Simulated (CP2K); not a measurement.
**InF (SMILES [F][In]): HF/3-21G**

What is the vertical singlet–triplet gap of InF at HF/3-21G? 

The calculation is run with CP2K 2026.2.

4 further runs of the same task are left out: 1 that didn't finish, 3 set aside as unsound or not needed.

**1. The molecule**

The species is InF (2 atoms), meant as a singlet with charge 0. As SMILES, `[F][In]`. The shape is that of a PBE0-D4/def2-TZVP optimisation.

Bond lengths: F1–In2 1.994 Å.

**2. The energy at HF/3-21G**

gas.inp

```
&GLOBAL
  PROJECT_NAME gas
  RUN_TYPE ENERGY
  PRINT_LEVEL MEDIUM
&END GLOBAL

&FORCE_EVAL
  METHOD Quickstep
  &DFT
    BASIS_SET_FILE_NAME ./3_21g.basis
    POTENTIAL_FILE_NAME POTENTIAL
    # Quickstep
    &QS
      METHOD GAPW
      EPS_DEFAULT 1.0E-10
    &END QS
    &MGRID
      CUTOFF 280
      REL_CUTOFF 50
      NGRIDS 4
    &END MGRID
    &POISSON
      PERIODIC NONE
      POISSON_SOLVER MULTIPOLE
    &END POISSON
    # SCF settings
    &SCF
      SCF_GUESS ATOMIC
      EPS_SCF 1.0E-07
      MAX_SCF 150
      ADDED_MOS 5
      &DIAGONALIZATION
        ALGORITHM STANDARD
      &END DIAGONALIZATION
      &MIXING
        METHOD DIRECT_P_MIXING
        ALPHA 0.4
      &END MIXING
    &END SCF
    # functional
    &XC
      &XC_FUNCTIONAL NONE
      &END XC_FUNCTIONAL
      &HF
        FRACTION 1
        &SCREENING
          EPS_SCHWARZ 1.0E-10
        &END SCREENING
        &MEMORY
          MAX_MEMORY 1050
        &END MEMORY
      &END HF
    &END XC
    &PRINT
      &MOMENTS
        PERIODIC F
        REFERENCE COM
        MAX_MOMENT 1
      &END MOMENTS
      &MO ON
        ENERGIES T
        OCCUPATION_NUMBERS T
        NDIGITS 6
        &EACH
          QS_SCF 0
        &END EACH
        ADD_LAST NUMERIC
      &END MO
      &LOWDIN ON
      &END LOWDIN
      &HIRSHFELD OFF
      &END HIRSHFELD
    &END PRINT
  &END DFT
  &SUBSYS
    # box in angstrom
    &CELL
      ABC 7 7 9
      PERIODIC NONE
    &END CELL
    &COORD
      SCALED T
      F    0.50000000   0.50000000   0.38924056
      In   0.50000000   0.50000000   0.61075944
    &END COORD
    &KIND F
      BASIS_SET 3-21G
      POTENTIAL ALL
      LEBEDEV_GRID 194
      RADIAL_GRID 100
    &END KIND
    &KIND In
      BASIS_SET 3-21G
      POTENTIAL ALL
      LEBEDEV_GRID 194
      RADIAL_GRID 100
      &POTENTIAL
        10 19 20
        0.50000000 0
      &END POTENTIAL
    &END KIND
  &END SUBSYS
&END FORCE_EVAL
```

The run is started by

```sh
$ OMP_NUM_THREADS=1 cp2k.psmp -i gas.inp > gas.out 2>&1
```

The log of the run, shortened:

```text
CP2K| version string:                                       CP2K version 2026.2
[...]
 GLOBAL| Method name                                                        CP2K
[...]
 GLOBAL| Run type                                                         ENERGY
[...]
 DFT| Spin restricted Kohn-Sham (RKS) calculation                            RKS
 DFT| Multiplicity                                                             1
[...]
 DFT| Charge                                                                   0
[...]
 QS| Method:                                                                GAPW
[...]
 QS| Density cutoff [a.u.]:                                                140.0
[...]
 QS| Relative density cutoff [a.u.]:                                        25.0
[...]
                             - Atoms:                                          2
[...]
                             - Spherical basis functions:                     40
[...]
 Number of electrons:                                                         58
[...]
     1 P_Mix/Diag. 0.40E+00    1.5     0.24738408     -5813.3482323877 -5.81E+03
[...]
    15 DIIS/Diag.  0.25E-07    0.1     0.00000003     -5813.6843614379 -8.19E-12
  *** SCF run converged in    15 steps ***
[...]
  Overlap energy of the core charge distribution:               0.00000000059027
  Self energy of the core charge distribution:              -1459.18257978296128
  Core Hamiltonian energy:                                  -4923.80528345951461
  Hartree energy:                                             185.70840580319398
  Exchange-correlation energy:                                  0.00000000000000
  Hartree-Fock Exchange energy:                              -163.92733808932388
[...]
                     Mulliken Population Analysis
 #  Atom  Element  Kind  Atomic population                           Net charge
       1     F        1          9.598971                             -0.598971
       2     In       2         48.401029                              0.598971
 # Total charge                             58.000000                  0.000000
[...]
  Dipole moment [Debye]
    X= -0.3446608E-08 Y= -0.3446699E-08 Z=  0.2227209E+01  Total=      2.2272087
 ENERGY| Total FORCE_EVAL ( QS ) energy [hartree]          -5813.684361437850384
[...]
```

Wall time 5.1 s (1 thread of Intel Xeon Platinum 8488C (Sapphire Rapids), shared host); peak memory 0.38 GiB.

**3. The triplet, same level**

job.inp

```
&FORCE_EVAL
   METHOD QS
   &DFT
      BASIS_SET_FILE_NAME ./3_21g.basis
      POTENTIAL_FILE_NAME POTENTIAL
      MULTIPLICITY 3
      UKS T
      # Quickstep
      &QS
         METHOD GAPW
         EPS_DEFAULT 1.0E-10
      &END QS
      &MGRID
         CUTOFF 280
         REL_CUTOFF 50
         NGRIDS 4
      &END MGRID
      # no periodic images
      &POISSON
         PERIODIC NONE
         POISSON_SOLVER MULTIPOLE
      &END POISSON
      &SCF
         SCF_GUESS ATOMIC
         EPS_SCF 1.0E-07
         MAX_SCF 80
         ADDED_MOS 3
         &DIAGONALIZATION
            ALGORITHM STANDARD
         &END DIAGONALIZATION
         &MIXING
            METHOD DIRECT_P_MIXING
            ALPHA 0.4
         &END MIXING
      &END SCF
      &XC
         &XC_FUNCTIONAL NONE
         &END XC_FUNCTIONAL
         &HF
            FRACTION 1
            &SCREENING
               EPS_SCHWARZ 1.0E-10
            &END SCREENING
            &MEMORY
               MAX_MEMORY 1050
            &END MEMORY
         &END HF
      &END XC
      &PRINT
         &MOMENTS
            PERIODIC F
            REFERENCE COM
            MAX_MOMENT 1
         &END MOMENTS
         &MO ON
            ENERGIES T
            OCCUPATION_NUMBERS T
            NDIGITS 6
            &EACH
               QS_SCF 0
            &END EACH
            ADD_LAST NUMERIC
         &END MO
         &LOWDIN ON
         &END LOWDIN
         &HIRSHFELD OFF
         &END HIRSHFELD
         &MO_MOLDEN ON
            NDIGITS 8
         &END MO_MOLDEN
      &END PRINT
   &END DFT
   &SUBSYS
      # vacuum box
      &CELL
         ABC 7 7 9
         PERIODIC NONE
      &END CELL
      &COORD
         F      0.000000     0.000000     0.015910
         In     0.000000     0.000000     2.009580
      &END COORD
      &TOPOLOGY
         &CENTER_COORDINATES
         &END CENTER_COORDINATES
      &END TOPOLOGY
      &KIND F
         BASIS_SET 3-21G
         POTENTIAL ALL
         LEBEDEV_GRID 194
         RADIAL_GRID 100
      &END KIND
      &KIND In
         BASIS_SET 3-21G
         POTENTIAL ALL
         LEBEDEV_GRID 194
         RADIAL_GRID 100
         &POTENTIAL
            10 19 20
            0.50000000 0
         &END POTENTIAL
      &END KIND
   &END SUBSYS
&END FORCE_EVAL

&GLOBAL
   PROJECT_NAME job
   RUN_TYPE ENERGY
   PRINT_LEVEL MEDIUM
&END GLOBAL
```

The run is started by

```sh
$ OMP_NUM_THREADS=1 cp2k.psmp -i job.inp > job.out 2>&1
```

The log of the run, shortened:

```text
CP2K| version string:                                       CP2K version 2026.2
[...]
 GLOBAL| Method name                                                        CP2K
[...]
 GLOBAL| Run type                                                         ENERGY
[...]
 DFT| Spin unrestricted (spin-polarized) Kohn-Sham calculation               UKS
 DFT| Multiplicity                                                             3
[...]
 DFT| Charge                                                                   0
[...]
 QS| Method:                                                                GAPW
[...]
 QS| Density cutoff [a.u.]:                                                140.0
[...]
 QS| Relative density cutoff [a.u.]:                                        25.0
[...]
                             - Atoms:                                          2
[...]
                             - Spherical basis functions:                     40
[...]
 Number of electrons:                                                         30
[...]
     1 P_Mix/Diag. 0.40E+00    1.6     0.33329883     -5813.5425970863 -5.81E+03
[...]
    25 DIIS/Diag.  0.11E-06    0.2     0.00000005     -5813.5913585547  9.09E-13
  *** SCF run converged in    25 steps ***
[...]
  Overlap energy of the core charge distribution:               0.00000000059027
  Self energy of the core charge distribution:              -1459.18257978296128
  Core Hamiltonian energy:                                  -4923.81906258771960
  Hartree energy:                                             185.97134566845659
  Exchange-correlation energy:                                  0.00000000000000
  Hartree-Fock Exchange energy:                              -163.91174625942963
[...]
  Ideal and single determinant S**2 :                    2.000000       2.005031
[...]
                     Mulliken Population Analysis
 #  Atom  Element  Kind  Atomic population (alpha,beta) Net charge  Spin moment
       1     F        1         4.832977     4.699801    -0.532778     0.133177
       2     In       2        25.167023    23.300199     0.532778     1.866823
 # Total charge and spin       30.000000    28.000000     0.000000     2.000000
[...]
  Dipole moment [Debye]
    X= -0.1039659E-08 Y= -0.1039615E-08 Z=  0.3931615E+01  Total=      3.9316155
 ENERGY| Total FORCE_EVAL ( QS ) energy [hartree]          -5813.591358554696853
[...]
```

Wall time 8.7 s (1 thread of Intel Xeon Platinum 8488C (Sapphire Rapids), shared host); peak memory 0.39 GiB.

**4. Outcome**

At HF/3-21G:

| quantity | value |
| --- | --- |
| singlet: total energy | -5813.68436 Eh |
| singlet: dipole moment | 2.23 D |
| singlet: HOMO energy | -8.57 eV |
| singlet: LUMO energy | 1.03 eV |
| singlet: HOMO–LUMO gap | 9.60 eV |
| triplet: total energy | -5813.59136 Eh |
| triplet: dipole moment | 3.93 D |
| triplet: HOMO energy (highest over α and β) | -5.71 eV |
| triplet: LUMO energy (lowest over α and β) | -1.01 eV |
| triplet: ⟨S²⟩ | 2.005 |
| vertical energy of the triplet above the singlet | 2.531 eV |

**Reading.** At this shape the triplet lies 2.53 eV (244 kJ/mol) above the singlet. Relativity is left out (singlet) although the molecule holds a heavy atom. Relativity is left out (triplet) although the molecule holds a heavy atom.
